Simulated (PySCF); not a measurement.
# AtO⁺ (triplet): the SCF solver's settings

Aim: find out which solver settings change the answer for AtO⁺ (triplet).

The runs use PySCF 2.14.0; each script names its method and basis.

5 further runs of the same task are left out: 2 for a known fault of the program, 3 that didn't finish.

### Step 1. The starting structure

AtO⁺ (triplet): 2 atoms, charge 1, spin multiplicity 3.

Bond lengths: At1–O2 2.019 Å.

### Step 2. The run that the others are compared with

input.py

```python
from pyscf import gto, scf

mol = gto.M(
    atom='At 0 0 0; O 0 0 2.019',
    basis='def2-svpd',
    ecp={'At': 'def2-svpd'},
    charge=1,
    spin=2,
    verbose=3,
)
mf = scf.UHF(mol)
mf.kernel()
mf.stability(internal=True, external=True)
mf.dip_moment()
print('orbital energies (hartree):', [e[max(0, n-3):n+3].round(4) for e, n in zip(mf.mo_energy, mol.nelec)])
```

The run is started by

```bash
$ OMP_NUM_THREADS=1 python input.py
```

Its log is not repeated here.

It gives: E(SCF) = -335.717796 Eh, ⟨S²⟩ = 2.061, internal stable; real -> complex stable; UHF/UKS -> GHF/GKS stable.

The bond length is a typed value, not an optimised one. The dipole of an ion depends on the origin. The triplet is typed in the script; nothing here shows that it is the ground state.

### Step 3. Smearing width 0.005 hartree

Run 1 changes smearing width: none → 0.005 hartree; step after the SCF: stability → none.

input.py, as its differences from that of step 2:

```diff
@@ -11,4 +11,4 @@
 mf = scf.UHF(mol)
+mf = scf.addons.smearing_(mf, sigma=0.005, method='fermi')
 mf.kernel()
-mf.stability(internal=True, external=True)
 mf.dip_moment()
```

The run is started by

```bash
$ OMP_NUM_THREADS=1 python input.py
```

What it wrote:

```text
converged SCF energy = -335.471431725163  <S^2> = 3.5527137e-15  2S+1 = 1

WARN: System has nonzero charge 1; the dipole moment is origin-dependent.
Location of origin: [0. 0. 0.]

Dipole moment(X, Y, Z, Debye):  0.00000,  0.00000, -2.64959
orbital energies (hartree): [array([-0.7565, -0.5174, -0.5174, -0.2173, -0.1137, -0.0728]), array([-0.7634, -0.7565, -0.7565, -0.5174, -0.5174, -0.2173])]
```

Wall time 1.2 s (1 thread of Arm Neoverse V1, shared host).

This run: E(SCF) = -335.471432 Eh, ⟨S²⟩ = 0.000.

Smearing with one chemical potential does not keep the typed spin. The energy is that at the smeared occupations, without the entropy term. Smearing with one chemical potential need not keep the typed spin, and ⟨S²⟩ has no meaning at fractional occupations. Both spins end with the same levels: the smearing has lost the typed open shell.

### Step 4. Level shift 1 hartree

Run 2 changes level shift: none → 1 hartree.

input.py, as its differences from that of step 2:

```diff
@@ -11,2 +11,3 @@
 mf = scf.UHF(mol)
+mf.level_shift = 1.0
 mf.kernel()
```

The run is started by

```bash
$ OMP_NUM_THREADS=1 python input.py
```

What it wrote:

```text
WARN: HOMO -0.465733846418219 >= LUMO -0.465733846418238

converged SCF energy = -335.717795800728  <S^2> = 2.0611835  2S+1 = 3.0405154
<class 'pyscf.scf.uhf.UHF'> wavefunction is stable in the internal stability analysis
<class 'pyscf.scf.uhf.UHF'> wavefunction is stable in the real -> complex stability analysis
<class 'pyscf.scf.uhf.UHF'> wavefunction is stable in the UHF/UKS -> GHF/GKS stability analysis

WARN: System has nonzero charge 1; the dipole moment is origin-dependent.
Location of origin: [0. 0. 0.]

Dipole moment(X, Y, Z, Debye):  0.00000, -0.00000,  0.85170
orbital energies (hartree): [array([-0.9558, -0.6501, -0.6501, -0.2555, -0.0988, -0.0637]), array([-0.8474, -0.6489, -0.6489, -0.2574, -0.2574, -0.2306])]
```

It took 3.9 s on 1 thread of Arm Neoverse V1, shared host.

Outcome: E(SCF) = -335.717796 Eh (no change), ⟨S²⟩ = 2.061, internal stable; real -> complex stable; UHF/UKS -> GHF/GKS stable.

### Step 5. All runs together

```
                         run  E(SCF) (hartree)  from base (eV)  after the SCF
                        base       -335.717796               0         stable
smearing width 0.005 hartree       -335.471432  not comparable            n/a
       level shift 1 hartree       -335.717796          0.0000         stable
```

Wall time on 1 thread of Arm Neoverse V1, shared host, start-up included: base 3.3 s; smearing width 0.005 hartree 1.2 s; level shift 1 hartree 3.9 s.

In words: No change of the SCF energy comes from level shift 1 hartree.
